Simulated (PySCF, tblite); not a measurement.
# C₅H₅F₃GaNO, a complex of two parts: infrared bands, interaction energy, NMR shifts and electronic excitations, part 3 of 4

tblite 0.8.0 and PySCF 2.14.0. Atoms count from 0, parts from 1.

## 7. Shielding tensors: BLYP/cc-pVDZ

The job: settings as JSON, then the geometry in Å.

```
{"job": {"kind": "nmr", "xc": "BLYP", "basis": "cc-pVDZ", "pop": false}, "charge": 0, "multiplicity": 1, "parts": [{"atoms": "0-3", "charge": 0, "multiplicity": 1}, {"atoms": "4-15", "charge": 0, "multiplicity": 1}]}
F      1.162069    -0.051649     1.251581
Ga     0.080230    -0.572753     0.032974
F      0.764728    -1.081640    -1.424722
F     -1.264241     0.478338    -0.058968
O     -0.740167    -2.115841     0.870950
N     -1.376746    -1.774615     1.952783
C     -0.680000    -1.541889     3.075249
C     -1.339853    -1.163738     4.224560
C     -2.721911    -1.031356     4.212694
C     -3.408917    -1.284951     3.032849
C     -2.711689    -1.655494     1.902671
H      0.393798    -1.647576     2.995582
H     -0.769784    -0.966912     5.123651
H     -3.253693    -0.730548     5.106331
H     -4.485885    -1.185843     2.984319
H     -3.167381    -1.855487     0.941588
```

Method: GIAO BLYP/cc-pVDZ NMR shielding, non-relativistic, gas phase.

The program printed:

```text
coarse grid: 71880 points
cycle   1  E = -2547.5326264905  dE =  1.385e+00  |g| = 1.460e+00  |ddm| = 8.575e+00
cycle   2  E = -2543.8608490579  dE =  3.672e+00  |g| = 4.174e+00  |ddm| = 8.409e+00
cycle   3  E = -2547.7514163441  dE = -3.891e+00  |g| = 8.132e-01  |ddm| = 6.418e+00
cycle   4  E = -2547.9050347424  dE = -1.536e-01  |g| = 2.461e-01  |ddm| = 1.794e+00
cycle   5  E = -2547.8969430936  dE =  8.092e-03  |g| = 2.942e-01  |ddm| = 7.972e-01
cycle   6  E = -2547.9173952957  dE = -2.045e-02  |g| = 5.999e-02  |ddm| = 5.237e-01
cycle   7  E = -2547.9180359700  dE = -6.407e-04  |g| = 3.469e-02  |ddm| = 1.312e-01
cycle   8  E = -2547.9183243739  dE = -2.884e-04  |g| = 5.113e-03  |ddm| = 5.023e-02
cycle   9  E = -2547.9183286347  dE = -4.261e-06  |g| = 3.189e-03  |ddm| = 1.206e-02
cycle  10  E = -2547.9183310270  dE = -2.392e-06  |g| = 6.199e-04  |ddm| = 5.234e-03
final grid: 153208 points
cycle  11  E = -2547.9182923098  dE = -1.060e-07  |g| = 1.280e-03  |ddm| = 6.157e-03
cycle  12  E = -2547.9182908048  dE =  1.505e-06  |g| = 3.040e-03  |ddm| = 6.226e-03
cycle  13  E = -2547.9182926063  dE = -1.802e-06  |g| = 3.266e-04  |ddm| = 4.446e-03
cycle  14  E = -2547.9182926283  dE = -2.198e-08  |g| = 1.265e-04  |ddm| = 6.431e-04
cycle  15  E = -2547.9182926322  dE = -3.901e-09  |g| = 3.371e-05  |ddm| = 2.306e-04
cycle  16  E = -2547.9182926325  dE = -2.642e-10  |g| = 1.081e-05  |ddm| = 5.724e-05
converged SCF energy = -2547.9182926325

GIAO shielding tensors (ppm)
atom      isotropic    diamagn.    paramagn.     s11        s22        s33       span
  0 F      390.115     476.893     -86.778    336.537    393.129    440.678    104.141
  1 Ga    1739.587    2651.027    -911.440   1572.991   1790.328   1855.443    282.452
  2 F      385.914     473.558     -87.644    346.812    362.213    448.718    101.906
  3 F      388.040     478.317     -90.277    334.669    388.856    440.596    105.927
  4 O       49.604     401.967    -352.363      7.962     23.063    117.787    109.825
  5 N       -6.635     319.647    -326.282   -117.182    -50.616    147.894    265.076
  6 C       53.830     260.491    -206.661    -20.437     39.979    141.949    162.386
  7 C       67.597     255.123    -187.526    -29.262     54.579    177.475    206.737
  8 C       63.317     245.758    -182.441    -35.520     39.064    186.406    221.926
  9 C       67.749     254.162    -186.412    -29.167     55.042    177.373    206.540
 10 C       54.761     259.504    -204.744    -19.926     44.551    139.656    159.582
 11 H       23.010      35.431     -12.421     18.980     21.344     28.707      9.727
 12 H       24.303      26.956      -2.652     21.467     23.933     27.510      6.043
 13 H       24.190      21.059       3.131     21.770     23.765     27.036      5.266
 14 H       24.307      25.439      -1.132     21.514     24.115     27.293      5.779
 15 H       23.519      34.608     -11.089     20.079     22.176     28.302      8.223

== part 1 alone, relaxed ==
coarse grid: 23320 points
cycle   1  E = -2224.2423474953  dE =  8.015e-02  |g| = 1.193e+00  |ddm| = 3.795e+00
cycle   2  E = -2223.0030359959  dE =  1.239e+00  |g| = 2.899e+00  |ddm| = 7.601e+00
cycle   3  E = -2224.5011068141  dE = -1.498e+00  |g| = 4.204e-02  |ddm| = 5.648e+00
cycle   4  E = -2224.5014754681  dE = -3.687e-04  |g| = 2.448e-02  |ddm| = 1.013e-01
cycle   5  E = -2224.5015717516  dE = -9.628e-05  |g| = 5.981e-03  |ddm| = 2.999e-02
cycle   6  E = -2224.5015790673  dE = -7.316e-06  |g| = 1.625e-03  |ddm| = 1.667e-02
final grid: 48104 points
cycle   7  E = -2224.5015578363  dE =  1.992e-06  |g| = 3.916e-03  |ddm| = 7.476e-03
cycle   8  E = -2224.5015447140  dE =  1.312e-05  |g| = 9.566e-03  |ddm| = 1.816e-02
cycle   9  E = -2224.5015604406  dE = -1.573e-05  |g| = 3.746e-04  |ddm| = 1.296e-02
cycle  10  E = -2224.5015604633  dE = -2.277e-08  |g| = 4.387e-05  |ddm| = 5.854e-04
cycle  11  E = -2224.5015604637  dE = -3.392e-10  |g| = 2.857e-06  |ddm| = 9.690e-05
converged SCF energy = -2224.5015604637

GIAO shielding tensors (ppm)
atom      isotropic    diamagn.    paramagn.     s11        s22        s33       span
  0 F      347.745     467.959    -120.214    257.275    350.445    435.516    178.241
  1 Ga    1729.276    2642.537    -913.260   1486.770   1850.401   1850.658    363.887
  2 F      347.756     467.955    -120.199    257.260    350.443    435.566    178.306
  3 F      347.789     467.959    -120.169    257.335    350.517    435.516    178.181

== part 2 alone, relaxed ==
coarse grid: 10680 points
cycle   1  E = -323.1344585428  dE =  1.314e+00  |g| = 9.789e-01  |ddm| = 7.646e+00
cycle   2  E = -319.0847302174  dE =  4.050e+00  |g| = 3.085e+00  |ddm| = 5.074e+00
cycle   3  E = -322.8753928866  dE = -3.791e+00  |g| = 1.247e+00  |ddm| = 4.628e+00
cycle   4  E = -323.2917963690  dE = -4.164e-01  |g| = 4.117e-01  |ddm| = 1.689e+00
cycle   5  E = -323.2682615302  dE =  2.353e-02  |g| = 4.765e-01  |ddm| = 8.296e-01
cycle   6  E = -323.3298268073  dE = -6.157e-02  |g| = 1.375e-01  |ddm| = 6.923e-01
cycle   7  E = -323.3323535935  dE = -2.527e-03  |g| = 7.849e-02  |ddm| = 2.248e-01
cycle   8  E = -323.3337010125  dE = -1.347e-03  |g| = 3.124e-02  |ddm| = 1.117e-01
cycle   9  E = -323.3339563682  dE = -2.554e-04  |g| = 7.531e-03  |ddm| = 5.082e-02
cycle  10  E = -323.3339667803  dE = -1.041e-05  |g| = 3.934e-03  |ddm| = 1.565e-02
cycle  11  E = -323.3339706776  dE = -3.897e-06  |g| = 2.455e-04  |ddm| = 5.908e-03
final grid: 105104 points
cycle  12  E = -323.3594367611  dE = -2.169e-05  |g| = 9.825e-03  |ddm| = 6.747e-02
cycle  13  E = -323.3592926808  dE =  1.441e-04  |g| = 2.658e-02  |ddm| = 5.076e-02
cycle  14  E = -323.3594405204  dE = -1.478e-04  |g| = 8.868e-03  |ddm| = 4.482e-02
cycle  15  E = -323.3594606392  dE = -2.012e-05  |g| = 1.322e-03  |ddm| = 1.482e-02
cycle  16  E = -323.3594609815  dE = -3.423e-07  |g| = 3.898e-04  |ddm| = 2.083e-03
cycle  17  E = -323.3594610238  dE = -4.235e-08  |g| = 1.331e-04  |ddm| = 7.298e-04
cycle  18  E = -323.3594610288  dE = -4.936e-09  |g| = 1.345e-05  |ddm| = 2.144e-04
cycle  19  E = -323.3594610288  dE = -3.502e-11  |g| = 4.881e-06  |ddm| = 2.362e-05
converged SCF energy = -323.3594610288

GIAO shielding tensors (ppm)
atom      isotropic    diamagn.    paramagn.     s11        s22        s33       span
  0 O     -149.179     404.402    -553.580   -472.126   -129.192    153.783    625.909
  1 N      -40.159     310.908    -351.067   -132.305   -130.005    141.833    274.137
  2 C       57.757     254.739    -196.982    -13.164     58.900    127.535    140.699
  3 C       67.965     255.427    -187.463    -32.720     63.321    173.293    206.013
  4 C       79.261     253.180    -173.919     -9.191     64.022    182.953    192.144
  5 C       67.945     255.433    -187.489    -32.762     63.329    173.266    206.028
  6 C       57.742     254.727    -196.985    -13.167     58.872    127.520    140.687
  7 H       24.081      30.768      -6.688     21.824     23.611     26.806      4.982
  8 H       24.809      30.412      -5.603     22.870     23.768     27.791      4.921
  9 H       25.253      30.415      -5.162     23.471     24.686     27.603      4.133
 10 H       24.806      30.410      -5.603     22.869     23.764     27.786      4.917
 11 H       24.083      30.770      -6.687     21.828     23.614     26.806      4.978
```

Run time: 2.7 min. Hardware: 1 thread of Intel Xeon Platinum 8259CL at 2.50GHz, shared host; peak memory 0.85 GiB.

In short: σ C6 53.8, C10 54.8, C8 63.3, C7 67.6, H11 23.01, H15 23.52 ppm.

## 8. NMR shieldings: BP86/pcSseg-0

Settings changed since step 7:

```diff
@@ -1,2 +1,2 @@
-{"job": {"kind": "nmr", "xc": "BLYP", "basis": "cc-pVDZ", "pop": false}, "charge": 0, "multiplicity": 1, "parts": [{"atoms": "0-3", "charge": 0, "multiplicity": 1}, {"atoms": "4-15", "charge": 0, "multiplicity": 1}]}
+{"job": {"kind": "nmr", "xc": "BP86", "basis": "pcSseg-0", "pop": false}, "charge": 0, "multiplicity": 1, "parts": [{"atoms": "0-3", "charge": 0, "multiplicity": 1}, {"atoms": "4-15", "charge": 0, "multiplicity": 1}]}
 F      1.162069    -0.051649     1.251581
```

Method: GIAO BP86/pcSseg-0 NMR shielding, non-relativistic, gas phase.

The program printed:

```text
coarse grid: 71880 points
cycle   1  E = -2544.4081693172  dE =  7.739e-01  |g| = 1.276e+00  |ddm| = 4.652e+00
cycle   2  E = -2538.9225234652  dE =  5.486e+00  |g| = 4.523e+00  |ddm| = 5.268e+00
cycle   3  E = -2544.4384588089  dE = -5.516e+00  |g| = 1.078e+00  |ddm| = 4.450e+00
cycle   4  E = -2544.6851280184  dE = -2.467e-01  |g| = 2.260e-01  |ddm| = 1.226e+00
cycle   5  E = -2544.6873739354  dE = -2.246e-03  |g| = 1.810e-01  |ddm| = 4.350e-01
cycle   6  E = -2544.6945594346  dE = -7.185e-03  |g| = 4.556e-02  |ddm| = 2.260e-01
cycle   7  E = -2544.6949079194  dE = -3.485e-04  |g| = 2.164e-02  |ddm| = 5.621e-02
cycle   8  E = -2544.6949919157  dE = -8.400e-05  |g| = 5.553e-03  |ddm| = 2.630e-02
cycle   9  E = -2544.6949976542  dE = -5.738e-06  |g| = 3.019e-03  |ddm| = 1.027e-02
final grid: 153208 points
cycle  10  E = -2544.6947213248  dE =  1.686e-05  |g| = 8.473e-03  |ddm| = 1.429e-02
cycle  11  E = -2544.6945622347  dE =  1.591e-04  |g| = 2.549e-02  |ddm| = 4.175e-02
cycle  12  E = -2544.6947403585  dE = -1.781e-04  |g| = 1.835e-03  |ddm| = 3.186e-02
cycle  13  E = -2544.6947409447  dE = -5.862e-07  |g| = 1.921e-04  |ddm| = 1.753e-03
cycle  14  E = -2544.6947409536  dE = -8.860e-09  |g| = 5.745e-05  |ddm| = 2.607e-04
cycle  15  E = -2544.6947409542  dE = -6.062e-10  |g| = 1.393e-05  |ddm| = 6.128e-05
converged SCF energy = -2544.6947409542

GIAO shielding tensors (ppm)
atom      isotropic    diamagn.    paramagn.     s11        s22        s33       span
  0 F      417.578     476.030     -58.453    369.311    425.145    458.278     88.967
  1 Ga    1730.069    2638.255    -908.186   1546.252   1780.455   1863.500    317.248
  2 F      405.437     474.228     -68.791    376.519    395.223    444.570     68.051
  3 F      406.393     477.499     -71.106    371.736    414.530    432.912     61.175
  4 O       13.915     399.562    -385.647    -50.944    -18.417    111.106    162.049
  5 N      -15.521     337.319    -352.840   -141.163    -61.650    156.250    297.414
  6 C       39.665     253.272    -213.607    -40.760     23.133    136.622    177.382
  7 C       55.901     262.542    -206.641    -49.377     35.654    181.427    230.804
  8 C       51.831     264.584    -212.753    -54.731     18.804    191.419    246.150
  9 C       56.072     263.462    -207.391    -49.297     36.172    181.339    230.636
 10 C       39.932     251.512    -211.580    -40.410     26.073    134.131    174.541
 11 H       24.141      29.615      -5.474     19.878     23.588     28.956      9.078
 12 H       25.518      26.917      -1.399     22.834     26.107     27.613      4.779
 13 H       25.453      24.904       0.550     23.215     26.065     27.079      3.864
 14 H       25.496      25.979      -0.482     22.857     26.244     27.387      4.530
 15 H       24.604      29.538      -4.934     21.226     23.910     28.674      7.448

== part 1 alone, relaxed ==
coarse grid: 23320 points
cycle   1  E = -2221.7082876537  dE = -4.931e-01  |g| = 1.001e+00  |ddm| = 2.362e+00
cycle   2  E = -2221.2157278338  dE =  4.926e-01  |g| = 2.021e+00  |ddm| = 2.592e+00
cycle   3  E = -2221.8816060735  dE = -6.659e-01  |g| = 1.358e-02  |ddm| = 1.706e+00
cycle   4  E = -2221.8816645390  dE = -5.847e-05  |g| = 1.328e-02  |ddm| = 3.516e-02
cycle   5  E = -2221.8816906194  dE = -2.608e-05  |g| = 3.399e-03  |ddm| = 8.839e-03
cycle   6  E = -2221.8816917215  dE = -1.102e-06  |g| = 2.285e-03  |ddm| = 3.543e-03
final grid: 48104 points
cycle   7  E = -2221.8819559783  dE =  3.535e-06  |g| = 5.249e-03  |ddm| = 5.562e-03
cycle   8  E = -2221.8819363909  dE =  1.959e-05  |g| = 1.213e-02  |ddm| = 1.251e-02
cycle   9  E = -2221.8819604475  dE = -2.406e-05  |g| = 4.639e-04  |ddm| = 8.752e-03
cycle  10  E = -2221.8819604801  dE = -3.263e-08  |g| = 1.045e-05  |ddm| = 3.486e-04
cycle  11  E = -2221.8819604801  dE = -2.638e-11  |g| = 8.989e-07  |ddm| = 1.074e-05
converged SCF energy = -2221.8819604801

GIAO shielding tensors (ppm)
atom      isotropic    diamagn.    paramagn.     s11        s22        s33       span
  0 F      368.163     471.151    -102.988    261.793    402.344    440.351    178.558
  1 Ga    1664.044    2634.296    -970.252   1444.905   1773.510   1773.715    328.810
  2 F      368.199     471.148    -102.949    261.843    402.365    440.389    178.547
  3 F      368.201     471.152    -102.952    261.857    402.390    440.355    178.498

== part 2 alone, relaxed ==
coarse grid: 10680 points
cycle   1  E = -322.6173437379  dE =  1.265e+00  |g| = 9.199e-01  |ddm| = 3.994e+00
cycle   2  E = -318.3743593611  dE =  4.243e+00  |g| = 3.047e+00  |ddm| = 4.556e+00
cycle   3  E = -322.3566059604  dE = -3.982e+00  |g| = 1.216e+00  |ddm| = 4.382e+00
cycle   4  E = -322.7149847078  dE = -3.584e-01  |g| = 5.335e-01  |ddm| = 1.032e+00
cycle   5  E = -322.7266300004  dE = -1.165e-02  |g| = 4.969e-01  |ddm| = 4.084e-01
cycle   6  E = -322.7838089330  dE = -5.718e-02  |g| = 2.295e-01  |ddm| = 4.860e-01
cycle   7  E = -322.7930665131  dE = -9.258e-03  |g| = 1.008e-01  |ddm| = 2.705e-01
cycle   8  E = -322.7947746984  dE = -1.708e-03  |g| = 5.743e-02  |ddm| = 1.128e-01
cycle   9  E = -322.7955963732  dE = -8.217e-04  |g| = 2.033e-02  |ddm| = 6.082e-02
cycle  10  E = -322.7957045219  dE = -1.081e-04  |g| = 4.314e-03  |ddm| = 2.955e-02
cycle  11  E = -322.7957094829  dE = -4.961e-06  |g| = 4.234e-04  |ddm| = 5.260e-03
final grid: 105104 points
cycle  12  E = -322.7377393958  dE = -3.036e-05  |g| = 3.011e-03  |ddm| = 2.421e-02
cycle  13  E = -322.7377365466  dE =  2.849e-06  |g| = 4.656e-03  |ddm| = 8.248e-03
cycle  14  E = -322.7377413982  dE = -4.852e-06  |g| = 9.459e-04  |ddm| = 5.000e-03
cycle  15  E = -322.7377415043  dE = -1.061e-07  |g| = 4.488e-04  |ddm| = 1.282e-03
cycle  16  E = -322.7377415568  dE = -5.245e-08  |g| = 1.531e-04  |ddm| = 7.361e-04
cycle  17  E = -322.7377415602  dE = -3.417e-09  |g| = 7.468e-05  |ddm| = 2.032e-04
cycle  18  E = -322.7377415617  dE = -1.552e-09  |g| = 1.140e-05  |ddm| = 9.410e-05
cycle  19  E = -322.7377415618  dE = -3.274e-11  |g| = 3.998e-06  |ddm| = 1.541e-05
converged SCF energy = -322.7377415618

GIAO shielding tensors (ppm)
atom      isotropic    diamagn.    paramagn.     s11        s22        s33       span
  0 O     -255.002     385.445    -640.447   -717.636   -192.870    145.500    863.136
  1 N      -53.927     338.832    -392.760   -157.503   -156.607    152.329    309.832
  2 C       42.844     251.932    -209.089    -34.529     41.687    121.373    155.902
  3 C       56.581     260.309    -203.728    -52.765     45.591    176.917    229.682
  4 C       69.874     258.972    -189.098    -24.118     46.287    187.453    211.571
  5 C       56.560     260.316    -203.756    -52.809     45.597    176.892    229.701
  6 C       42.828     251.927    -209.099    -34.532     41.660    121.357    155.889
  7 H       25.149      29.319      -4.170     22.956     25.744     26.747      3.791
  8 H       25.880      29.101      -3.221     23.910     25.889     27.841      3.931
  9 H       26.587      29.500      -2.912     24.764     27.359     27.640      2.877
 10 H       25.877      29.099      -3.222     23.909     25.886     27.835      3.926
 11 H       25.151      29.322      -4.171     22.960     25.742     26.751      3.792
```

It took 83 s on 1 thread of Intel Xeon Platinum 8259CL at 2.50GHz, shared host; peak memory 0.8 GiB.

In short: σ C6 39.7, C10 39.9, C8 51.8, C7 55.9, H11 24.14, H15 24.60 ppm.

[end of part 3 of 4]
